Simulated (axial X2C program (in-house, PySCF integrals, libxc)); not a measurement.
# FeO: bond curves with and without spin–orbit coupling

What are the state, bond length, wavenumber and bond energy of FeO, and what does spin–orbit coupling change?

Method: all-electron X2C, Fe dyall-cv3z, O dyall-av3z; program: an in-house X2C program for linear molecules on PySCF integrals.

All values are calculated.

**1. Input**

File task.json:

```json
{
 "zs": [
  26,
  8
 ],
 "q": 0,
 "bas": [
  "dyall-cv3z",
  "dyall-av3z"
 ],
 "levels": [
  "PBE0",
  "HF",
  "PW91"
 ],
 "cc": true,
 "r0": 1.66,
 "thr": -2.0,
 "nmax": 90,
 "npts": 10,
 "nst": 2,
 "ntry": 6
}
```

Keys: zs atomic numbers; q charge; bas basis sets; levels methods (HF also brings MP2); cc coupled cluster on or off; r0 starting distance in Å; thr threshold in hartree for freezing inner shells (an s shell follows its p shell); nmax most natural virtual spinors; npts points asked for on the curve; nst determinants followed; ntry starts of the search.

Started as:

```console
> python so2c.py task.json out
```

Spin-free means the one-electron spin-free X2C Hamiltonian; two-component (2c) means X2C with spin–orbit coupling and atomic mean-field two-electron Coulomb and Gaunt terms. Basis: Fe dyall-cv3z contracted to [9s10p6d3f2g], O dyall-av3z contracted to [7s6p3d2f]; Gaussian nuclei, density fitting. Masses: Fe 55.935 u, O 15.995 u.

Notation: σ, π±, δ± give the projection m of an orbital's angular momentum (0, ±1, ±2), α and β its spin, Λ and M_S the sums; ω is the projection of a spinor's total angular momentum and Ω the sum. Logs are in hartree.

The results follow Hamiltonian by Hamiltonian and level by level.

**2. Which state to follow**

PBE0 moves the distance from 1.660 Å to 1.596 Å and compares determinants there.

Spin-free determinants:

```tsv
ΔE (eV)	state	open shells
0.00	M_S = 2, Λ = 2	beyond closed shells: σα, π+α, π-α, δ+α, δ+β, δ-α
0.21	M_S = 2, Λ = 0	beyond closed shells: π+α, π-α, δ+α, δ-α
0.48	M_S = 3, Λ = 0	beyond closed shells: 2 × σα, π+α, π-α, δ+α, δ-α
0.79	M_S = 2, Λ = 1	beyond closed shells: σα, π+α, π+β, π-α, δ+α, δ-α
1.05	M_S = 1, Λ = 2	beyond closed shells: σβ, π+α, π-α, δ+α, δ+β, δ-α
1.32	M_S = 1, Λ = 3	beyond closed shells: π+α, δ+α, δ+β, δ-α
1.32	M_S = 1, Λ = 1	beyond closed shells: π-α, δ+α, δ+β, δ-α
```

Two-component determinants:

```tsv
ΔE (eV)	state	open shells
0.00	Ω = 4	excess of +ω over −ω: ω = 3/2, ω = 5/2
0.26	Ω = 2	excess of +ω over −ω: ω = -1/2, ω = 5/2
0.53	Ω = 3	excess of +ω over −ω: ω = 1/2, ω = 5/2
0.86	Ω = 1	excess of +ω over −ω: ω = -3/2, ω = 5/2
1.05	Ω = 3	excess of +ω over −ω: 2 × ω = -1/2, ω = 3/2, ω = 5/2
1.14	Ω = 1	excess of +ω over −ω: 2 × ω = 1/2
1.39	Ω = 2	excess of +ω over −ω: ω = 1/2, ω = 3/2
```

**3. PBE0, spin-free**

State followed: M_S = 2, Λ = 2 (beyond closed shells: σα, π+α, π-α, δ+α, δ+β, δ-α). The scan is laid around 1.596 Å, a first estimate of the minimum, and this SCF restarts from the orbitals of the search.

The SCF at the reference distance of 1.596 Å:

```text
spin-free X2C-1e  PBE0
basis functions 162  fitting functions 881  grid points 5073
iter        total energy     max residual
   1      -1347.644496053     3.44e-05
   2      -1347.644495969     1.11e-04
   3      -1347.644496070     1.42e-05
   4      -1347.644496072     8.63e-06
   5      -1347.644496074     7.61e-06
converged
one-electron -1999.20921292  Coulomb 647.10713638  exact exchange -15.75564571  xc functional -48.75222487  nuclear repulsion 68.96545105
```

Along the bond, energies from the lowest point:

```csv
R (Å),E (eV),μ (D),HOMO (eV),LUMO (eV),iterations
1.389,1.2476,-3.26,-6.28,-2.62,15
1.452,0.5176,-3.91,-6.26,-2.68,14
1.500,0.2057,-4.36,-6.25,-2.72,14
1.548,0.0446,-4.77,-6.27,-2.77,14
1.596,0.0000,-5.14,-6.30,-2.94,5
1.652,0.0587,-5.50,-6.37,-3.13,14
1.708,0.2037,-5.77,-6.46,-3.29,14
1.780,0.4745,-5.96,-6.64,-3.44,15
1.867,0.8741,-5.95,-6.92,-3.54,16
1.995,1.4812,-5.75,-6.93,-3.49,17
```

Dipoles are positive if O is the positive end.

Outer orbitals at the reference distance:

```
symmetry  occupied  ε (eV)             atomic character
      σα       yes  -24.49   77% O s, 10% Fe d, 7% Fe p
      σβ       yes  -24.02   77% O s, 10% Fe d, 8% Fe p
     π-α       yes  -11.15            77% Fe d, 22% O p
     π+α       yes  -11.15            77% Fe d, 22% O p
      σα       yes  -10.86    62% Fe d, 31% O p, 5% O s
      σβ       yes   -9.42    71% O p, 20% Fe d, 4% O s
     δ-α       yes   -9.26                     99% Fe d
     δ+α       yes   -9.26                     99% Fe d
     π+β       yes   -8.08   71% O p, 25% Fe d, 3% Fe p
     π-β       yes   -8.05   72% O p, 24% Fe d, 3% Fe p
     π-α       yes   -7.02   67% O p, 22% Fe d, 9% Fe p
     π+α       yes   -7.02   67% O p, 22% Fe d, 9% Fe p
      σα       yes   -6.99  39% O p, 39% Fe s, 15% Fe d
     δ+β       yes   -6.30                     99% Fe d
      σα        no   -2.94  34% Fe p, 25% Fe s, 24% O p
      σβ        no   -2.81  60% Fe s, 14% Fe d, 10% O p
     π+β        no   -1.24  62% Fe d, 22% Fe p, 15% O p
     δ-β        no   -1.10                     99% Fe d
```

PBE0 fields in the half plane through the axis: z from -2.4 to 3.9 Å across, distance from the axis 0.15 to 2.25 Å upwards; Fe lies at z = 0 and O at z = 1.596 Å; the ELF is damped to zero where the density is low.

log10 density (e/bohr³). Ten even steps from '0' (-5.26 ) to '9' (1.38 ):
```
1112223333322222211100
1122333333333333221110
1223334444444433322110
1233344454444444433211
2233445555555555443221
2233456666666666543321
2234456787667776554321
2234457898777887654321
```

ELF. Ten even steps from ' ' (0.00 ) to '@' (0.86 ):
```
          ..::::....                        
      ..::------::::....                    
      ::----==----::......::::....          
    ..::--------::::..::--====--::..        
    ....::::::::::....--**####**==::..      
        ....::====--..==%%@@@@%%##==..      
          ..==%%@@%%::++@@@@@@@@%%++::      
          ..**######++++%%..::@@@@**--..    
```

Re = 1.594 Å, ωe = 923 cm⁻¹, ωexe = 4.74 cm⁻¹, Be = 0.5335 cm⁻¹, De = 3.97 eV, μ = -5.13 D.

**4. HF, spin-free**

The SCF at the reference distance of 1.596 Å:

```text
spin-free X2C-1e  HF
basis functions 162  fitting functions 881  grid points 5073
iter        total energy     max residual
   1      -1346.159208337     1.10e-01
   2      -1346.205217106     3.40e-02
   3      -1346.212884218     3.87e-02
   4      -1346.223304587     1.83e-02
   5      -1346.230977039     1.59e-02
   6      -1346.235945812     1.68e-02
   7      -1346.242778602     1.54e-02
   8      -1346.242472679     1.54e-02
   9      -1346.254694467     1.27e-02
  10      -1346.262145946     2.66e-03
  11      -1346.261907613     2.86e-03
  12      -1346.262308381     1.46e-03
  13      -1346.262130121     2.70e-03
  14      -1346.262350329     3.86e-04
  15      -1346.262344078     5.59e-04
  16      -1346.262353413     3.39e-05
  17      -1346.262353385     5.28e-05
  18      -1346.262353460     4.45e-06
  19      -1346.262353460     7.40e-07
converged
one-electron -1997.79728919  Coulomb 645.92212548  exact exchange -63.35264080  xc functional 0.00000000  nuclear repulsion 68.96545105
```

No constants are quoted: too few points lie around the minimum for a second fit to confirm the first.

**5. PW91, spin-free**

The SCF at the reference distance of 1.596 Å:

```text
spin-free X2C-1e  PW91
basis functions 162  fitting functions 881  grid points 5073
iter        total energy     max residual
   1      -1348.066208362     3.54e-02
   2      -1348.038445015     8.06e-02
   3      -1347.845607476     1.60e-01
   4      -1348.070261157     2.48e-02
   5      -1348.074896988     1.38e-02
   6      -1348.075713111     9.47e-03
   7      -1348.076242107     2.73e-03
   8      -1348.076294437     1.47e-04
   9      -1348.076294566     9.14e-05
  10      -1348.076294607     4.99e-05
  11      -1348.076294622     4.46e-06
  12      -1348.076294623     1.35e-06
converged
one-electron -1999.31080027  Coulomb 647.17175432  exact exchange 0.00000000  xc functional -64.90269972  nuclear repulsion 68.96545105
```

Re = 1.596 Å, ωe = 935 cm⁻¹, ωexe = 4.86 cm⁻¹, Be = 0.532 cm⁻¹, De = 5.54 eV, μ = -4.17 D.

**6. Correlated methods, spin-free**

Correlated methods: 14 electrons correlated (frozen shells, counted by type: Fe 3 s, 2 p; O 1 s), 250 virtual spinors in MP2, 90 natural virtuals in coupled cluster.

Output of the correlated part at 1.596 Å:

```text
correlated 14  virtual 250  natural virtual 90  E(MP2) -0.414811240  MP2 remainder -0.032345528
iter   CCSD correlation   residual
   1     -0.380815853   1.49e-01
   2     -0.393378327   9.27e-02
   3     -0.407085284   6.61e-02
   4     -0.413569621   4.19e-02
   5     -0.418055586   2.30e-02
   6     -0.418924401   9.59e-03
   7     -0.419316540   4.93e-03
   8     -0.419488429   2.92e-03
   9     -0.419414886   1.82e-03
  10     -0.419546263   1.00e-03
  11     -0.419522363   5.07e-04
  12     -0.419541701   2.67e-04
  13     -0.419533818   1.61e-04
  14     -0.419529130   8.76e-05
  15     -0.419529962   4.48e-05
  16     -0.419530050   2.44e-05
  17     -0.419530871   1.44e-05
  18     -0.419531313   7.99e-06
  19     -0.419531273   4.14e-06
  20     -0.419531365   2.32e-06
  21     -0.419531324   1.22e-06
  22     -0.419531342   7.06e-07
(T) -0.019301496  T1 0.1106  D1 0.3400  max T2 0.077
```

T1 in the output is the amplitude norm over the root of the electron number; divide by √2 for the Lee–Taylor value.

MP2: No constants are quoted: the reference is strongly spin-contaminated.

CCSD: Re = 1.621 Å, ωe = 746 cm⁻¹, Be = 0.5158 cm⁻¹, De = 2.82 eV. T1 at Re = 0.076 (Lee–Taylor, the printed value over √2).

CCSD(T): Re = 1.600 Å, ωe = 818 cm⁻¹, ωexe = 8.31 cm⁻¹, Be = 0.5292 cm⁻¹, De = 3.08 eV. T1 at Re = 0.078 (Lee–Taylor, the printed value over √2).

**7. A higher determinant, spin-free**

State: M_S = 2, Λ = 0 (beyond closed shells: π+α, π-α, δ+α, δ-α).

Output at the reference distance:

```text
spin-free X2C-1e  PBE0
basis functions 162  fitting functions 881  grid points 5073
iter        total energy     max residual
   1      -1347.636760154     7.90e-06
   2      -1347.636760151     2.04e-05
   3      -1347.636760155     5.66e-06
   4      -1347.636760155     1.58e-06
converged
one-electron -1997.17371586  Coulomb 645.00295306  exact exchange -15.73702595  xc functional -48.69442246  nuclear repulsion 68.96545105
```

```csv
R (Å),E above the lowest PBE0 point (eV)
1.389,1.730
1.452,0.879
1.500,0.500
1.548,0.289
1.596,0.211
1.652,0.249
1.708,0.390
1.780,0.677
1.867,n/a
```

Re = 1.606 Å, ωe = 963 cm⁻¹, ωexe = 4.31 cm⁻¹, Be = 0.5252 cm⁻¹, μ = -4.35 D. Te = 0.21 eV.

**8. The spin-free curves together**

Energy (eV) of the followed determinant, spin-free, from each level's lowest point:

| R (Å) | PBE0 | HF | MP2 (spin-contaminated) | CCSD | CCSD(T) | PW91 |
| --- | --- | --- | --- | --- | --- | --- |
| 1.389 | 1.248 | 3.214 | 1.099 | n/a | n/a | 1.309 |
| 1.452 | 0.518 | 2.079 | 0.684 | 0.545 | 0.484 | 0.550 |
| 1.500 | 0.206 | 1.437 | 0.438 | 0.242 | 0.197 | 0.222 |
| 1.548 | 0.045 | 0.944 | 0.248 | 0.072 | 0.047 | 0.051 |
| 1.596 | 0.000 | 0.577 | 0.113 | 0.000 | 0.000 | 0.000 |
| 1.652 | 0.059 | 0.282 | 0.024 | 0.003 | 0.036 | 0.056 |
| 1.708 | 0.204 | 0.102 | 0.000 | 0.070 | 0.136 | 0.202 |
| 1.780 | 0.474 | 0.000 | 0.047 | 0.220 | 0.324 | 0.478 |
| 1.867 | 0.874 | 0.020 | 0.196 | n/a | n/a | 0.898 |
| 1.995 | 1.481 | 0.226 | 0.523 | n/a | n/a | 1.572 |

**9. PBE0, 2c**

State followed: Ω = 4 (excess of +ω over −ω: ω = 3/2, ω = 5/2). The scan is laid around 1.596 Å, a first estimate of the minimum, and this SCF restarts from the orbitals of the search.

The SCF at the reference distance of 1.596 Å:

```text
two-component X2C + atomic mean field  PBE0
basis functions 162  fitting functions 881  grid points 5073
iter        total energy     max residual
   1      -1347.308381958     9.67e-06
   2      -1347.308381956     2.34e-05
   3      -1347.308381961     6.01e-06
   4      -1347.308381962     4.58e-06
converged
one-electron -1998.38393632  Coulomb 646.95326215  exact exchange -15.75183616  xc functional -48.74055952  nuclear repulsion 68.96545105  atomic mean-field constant -0.35076316
```

Along the bond, energies from the lowest point:

```
R (Å)  E (eV)  μ (D)  HOMO (eV)  LUMO (eV)  iterations
1.389  1.2503  -3.25      -6.32      -2.62          15
1.452  0.5194  -3.90      -6.31      -2.68          14
1.500  0.2069  -4.36      -6.30      -2.72          14
1.548  0.0451  -4.77      -6.32      -2.76          14
1.596  0.0000  -5.14      -6.35      -2.94           4
1.652  0.0581  -5.50      -6.42      -3.13          15
1.708  0.2027  -5.76      -6.51      -3.28          14
1.780  0.4730  -5.96      -6.69      -3.44          15
1.867  0.8722  -5.95      -6.94      -3.54          18
1.995  1.4790  -5.75      -6.92      -3.49          20
```

Dipoles are positive if O is the positive end.

Outer spinors at the reference distance:

| ω | occupied | ε (eV) | atomic character | λ mixture |
| --- | --- | --- | --- | --- |
| 1/2 | yes | -24.49 | 77% O s, 10% Fe d, 7% Fe p | 100% σ |
| -1/2 | yes | -24.02 | 77% O s, 10% Fe d, 8% Fe p | 100% σ |
| -1/2 | yes | -11.17 | 77% Fe d, 22% O p | 100% π |
| 3/2 | yes | -11.12 | 76% Fe d, 22% O p | 100% π |
| 1/2 | yes | -10.85 | 61% Fe d, 31% O p, 5% O s | 100% σ |
| -1/2 | yes | -9.42 | 71% O p, 20% Fe d, 4% O s | 100% σ |
| -3/2 | yes | -9.31 | 99% Fe d | 100% δ |
| 5/2 | yes | -9.20 | 99% Fe d | 100% δ |
| 1/2 | yes | -8.09 | 70% O p, 25% Fe d, 3% Fe p | 100% π |
| -3/2 | yes | -8.04 | 72% O p, 24% Fe d, 3% Fe p | 100% π |
| -1/2 | yes | -7.03 | 67% O p, 22% Fe d, 10% Fe p | 100% π |
| 3/2 | yes | -7.00 | 67% O p, 23% Fe d, 9% Fe p | 100% π |
| 1/2 | yes | -6.99 | 39% O p, 39% Fe s, 15% Fe d | 100% σ |
| 3/2 | yes | -6.35 | 99% Fe d | 100% δ |
| 1/2 | no | -2.94 | 34% Fe p, 25% Fe s, 24% O p | 100% σ |
| -1/2 | no | -2.81 | 60% Fe s, 14% Fe d, 10% O p | 100% σ |
| 1/2 | no | -1.26 | 62% Fe d, 22% Fe p, 15% O p | 100% π |
| -3/2 | no | -1.06 | 61% Fe d, 24% Fe p, 13% O p | 100% π |

PBE0 fields in the half plane through the axis: z from -2.4 to 3.9 Å across, distance from the axis 0.15 to 2.25 Å upwards; Fe lies at z = 0 and O at z = 1.596 Å; the ELF is damped to zero where the density is low.

log10 density (e/bohr³). Ten even steps from '0' (-5.26 ) to '9' (1.38 ):
```
1112223333322222211100
1122333333333333221100
1223334444444433322110
1223344454444444433211
2233445555555555443221
2233456666666666543321
2234456787667776554321
2234457898777887654321
```

ELF. Ten even steps from '0' (0.00 ) to '9' (0.86 ):
```
0000012211000000000000
0001233322110000000000
0002334332111221100000
0012333322123443210000
0011222221136776421000
0000112443148998741000
0000014898259999852000
0000016777558129962100
```

Re = 1.594 Å, ωe = 923 cm⁻¹, ωexe = 4.74 cm⁻¹, Be = 0.5333 cm⁻¹, De = 4.01 eV, μ = -5.13 D.

**10. HF, 2c**

The SCF at the reference distance of 1.596 Å:

```text
two-component X2C + atomic mean field  HF
basis functions 162  fitting functions 881  grid points 5073
iter        total energy     max residual
   1      -1345.823330936     1.10e-01
   2      -1345.869308080     3.40e-02
   3      -1345.876964123     3.87e-02
   4      -1345.887378248     1.83e-02
   5      -1345.895047113     1.59e-02
   6      -1345.900024046     1.67e-02
   7      -1345.906859899     1.54e-02
   8      -1345.906634112     1.54e-02
   9      -1345.919278566     1.24e-02
  10      -1345.926190781     2.29e-03
  11      -1345.926337743     9.82e-04
  12      -1345.926100740     3.09e-03
  13      -1345.926346650     1.07e-03
  14      -1345.926385451     8.07e-04
  15      -1345.926392087     5.67e-04
  16      -1345.926401439     7.45e-05
  17      -1345.926401705     5.39e-05
  18      -1345.926401814     5.20e-05
  19      -1345.926402012     4.74e-05
  20      -1345.926402328     3.79e-05
  21      -1345.926402500     3.09e-05
  22      -1345.926402657     2.26e-05
  23      -1345.926402780     1.35e-05
  24      -1345.926402852     4.55e-06
  25      -1345.926402856     3.78e-06
  26      -1345.926402857     2.67e-06
converged
one-electron -1996.97147418  Coulomb 645.76763983  exact exchange -63.33725639  xc functional 0.00000000  nuclear repulsion 68.96545105  atomic mean-field constant -0.35076316
```

No constants are quoted: the points don't follow one smooth fit.

**11. PW91, 2c**

The SCF at the reference distance of 1.596 Å:

```text
two-component X2C + atomic mean field  PW91
basis functions 162  fitting functions 881  grid points 5073
iter        total energy     max residual
   1      -1347.729852413     3.55e-02
   2      -1347.702213801     8.05e-02
   3      -1347.509322358     1.60e-01
   4      -1347.733902303     2.48e-02
   5      -1347.738545142     1.37e-02
   6      -1347.739351056     9.44e-03
   7      -1347.739877098     2.72e-03
   8      -1347.739929171     1.47e-04
   9      -1347.739929299     9.11e-05
  10      -1347.739929340     4.98e-05
  11      -1347.739929355     4.46e-06
  12      -1347.739929355     1.34e-06
converged
one-electron -1998.48414736  Coulomb 647.01647404  exact exchange 0.00000000  xc functional -64.88694393  nuclear repulsion 68.96545105  atomic mean-field constant -0.35076316
```

Re = 1.596 Å, ωe = 935 cm⁻¹, ωexe = 4.86 cm⁻¹, Be = 0.5318 cm⁻¹, De = 5.58 eV, μ = -4.17 D.

**12. MP2 and beyond, 2c**

Correlated methods: 14 electrons correlated (frozen shells, counted by type: Fe 3 s, 2 p; O 1 s), 250 virtual spinors in MP2, 90 natural virtuals in coupled cluster.

Output of the correlated part at 1.596 Å:

```text
correlated 14  virtual 250  natural virtual 90  E(MP2) -0.414754583  MP2 remainder -0.032339897
iter   CCSD correlation   residual
   1     -0.380781969   1.49e-01
   2     -0.393345207   9.27e-02
   3     -0.407062822   6.61e-02
   4     -0.413552302   4.19e-02
   5     -0.418042082   2.30e-02
   6     -0.418912411   9.61e-03
   7     -0.419305676   4.94e-03
   8     -0.419477890   2.93e-03
   9     -0.419404310   1.83e-03
  10     -0.419536214   1.01e-03
  11     -0.419512153   5.09e-04
  12     -0.419531526   2.68e-04
  13     -0.419523578   1.62e-04
  14     -0.419518846   8.87e-05
  15     -0.419519669   4.58e-05
  16     -0.419519736   2.52e-05
  17     -0.419520555   1.52e-05
  18     -0.419520996   8.75e-06
  19     -0.419520940   4.81e-06
  20     -0.419521035   2.90e-06
  21     -0.419520980   1.74e-06
  22     -0.419521000   1.15e-06
(T) -0.019303084  T1 0.1107  D1 0.3402  max T2 0.077
```

MP2: No constants are quoted: the reference is strongly spin-contaminated.

CCSD: No constants are quoted: the points don't follow one smooth fit.

CCSD(T): No constants are quoted: the points don't follow one smooth fit.

**13. A higher determinant, 2c**

State: Ω = 2 (excess of +ω over −ω: ω = -1/2, ω = 5/2).

Output at the reference distance:

```text
two-component X2C + atomic mean field  PBE0
basis functions 162  fitting functions 881  grid points 5073
iter        total energy     max residual
   1      -1347.298846346     1.39e-05
   2      -1347.298846336     4.31e-05
   3      -1347.298846352     9.59e-06
   4      -1347.298846353     7.58e-06
converged
one-electron -1996.33960109  Coulomb 644.84155570  exact exchange -15.73310425  xc functional -48.68238460  nuclear repulsion 68.96545105  atomic mean-field constant -0.35076316
```

```
R (Å)  E above the lowest PBE0 point (eV)
1.389                               1.782
1.452                               0.930
1.500                               0.550
1.548                               0.338
1.596                               0.259
1.652                               0.297
1.708                               0.437
1.780                               0.723
1.867                                 n/a
```

Re = 1.607 Å, ωe = 963 cm⁻¹, ωexe = 4.31 cm⁻¹, Be = 0.525 cm⁻¹, μ = -4.35 D. Te = 0.26 eV.

**14. The 2c curves together**

Energy (eV) of the followed determinant, 2c, from each level's lowest point:

| R (Å) | PBE0 | HF | MP2 (spin-contaminated) | CCSD | CCSD(T) | PW91 |
| --- | --- | --- | --- | --- | --- | --- |
| 1.389 | 1.250 | 3.217 | 1.074 | n/a | n/a | 1.312 |
| 1.452 | 0.519 | 2.081 | 0.659 | 0.506 | 0.442 | 0.552 |
| 1.500 | 0.207 | 1.439 | 0.414 | 0.243 | 0.198 | 0.224 |
| 1.548 | 0.045 | 0.945 | 0.223 | 0.073 | 0.048 | 0.051 |
| 1.596 | 0.000 | 0.578 | 0.088 | 0.000 | 0.000 | 0.000 |
| 1.652 | 0.058 | 0.282 | 0.000 | 0.003 | 0.036 | 0.055 |
| 1.708 | 0.203 | 0.095 | 0.027 | 0.107 | 0.181 | 0.201 |
| 1.780 | 0.473 | 0.000 | 0.024 | 0.221 | 0.325 | 0.477 |
| 1.867 | 0.872 | 0.019 | 0.170 | n/a | n/a | 0.896 |
| 1.995 | 1.479 | 0.225 | 0.496 | n/a | n/a | 1.570 |

The whole job took 3.5 min on 1 thread of Arm Neoverse V1, shared host.

**15. What came out**

Lowest determinant that the search found at its distance, spin-free: M_S = 2, Λ = 2 (beyond closed shells: σα, π+α, π-α, δ+α, δ+β, δ-α).

Lowest determinant that the search found at its distance, 2c: Ω = 4 (excess of +ω over −ω: ω = 3/2, ω = 5/2).

| Hamiltonian | level | Re (Å) | ωe (cm⁻¹) | De (eV) | μ (D) |
| --- | --- | --- | --- | --- | --- |
| spin-free | PBE0 | 1.594 | 923 | 3.97 | -5.13 |
| spin-free | CCSD | 1.621 | 746 | 2.82 | n/a |
| spin-free | CCSD(T) | 1.600 | 818 | 3.08 | n/a |
| spin-free | PW91 | 1.596 | 935 | 5.54 | -4.17 |
| 2c | PBE0 | 1.594 | 923 | 4.01 | -5.13 |
| 2c | PW91 | 1.596 | 935 | 5.58 | -4.17 |

Dipoles are positive if O is the positive end. No constants: spin-free HF (too few points lie around the minimum for a second fit to confirm the first); spin-free MP2 (the reference is strongly spin-contaminated); 2c HF (the points don't follow one smooth fit); 2c MP2 (the reference is strongly spin-contaminated); 2c CCSD (the points don't follow one smooth fit); 2c CCSD(T) (the points don't follow one smooth fit).

Time per point (s) on 1 thread of Arm Neoverse V1, shared host (2c runs); the times are rough: PBE0 0.53, PW91 0.44.

What this shows: At PBE0, going from spin-free to two-component changes Re by 0 mÅ, ωe by 0.0 %; the spin-free picture holds up (part of it comes from the scalar share of the two-electron terms). De moves by +0.05 eV; both De rest on single-determinant atoms, which can miss part of an open shell's spin–orbit lowering.

De refers to Fe + O, each in the lowest determinant found, which need not be this curve's own limit. The state is a single determinant with fixed occupations, the lowest that a limited PBE0 search found. Dissociation energies refer to the lowest single-determinant-based atoms at the same level and basis. Density functionals use the spin component along the axis (collinear). CCSD and (T) use frozen natural virtuals with an MP2 correction for the truncation. With several unpaired electrons one determinant need not be a pure state. At some level an empty orbital lies below a filled one. The spin-free determinant is spin-contaminated at some levels. T1 at Re is 0.078 (Lee–Taylor), above the customary mark of 0.02.
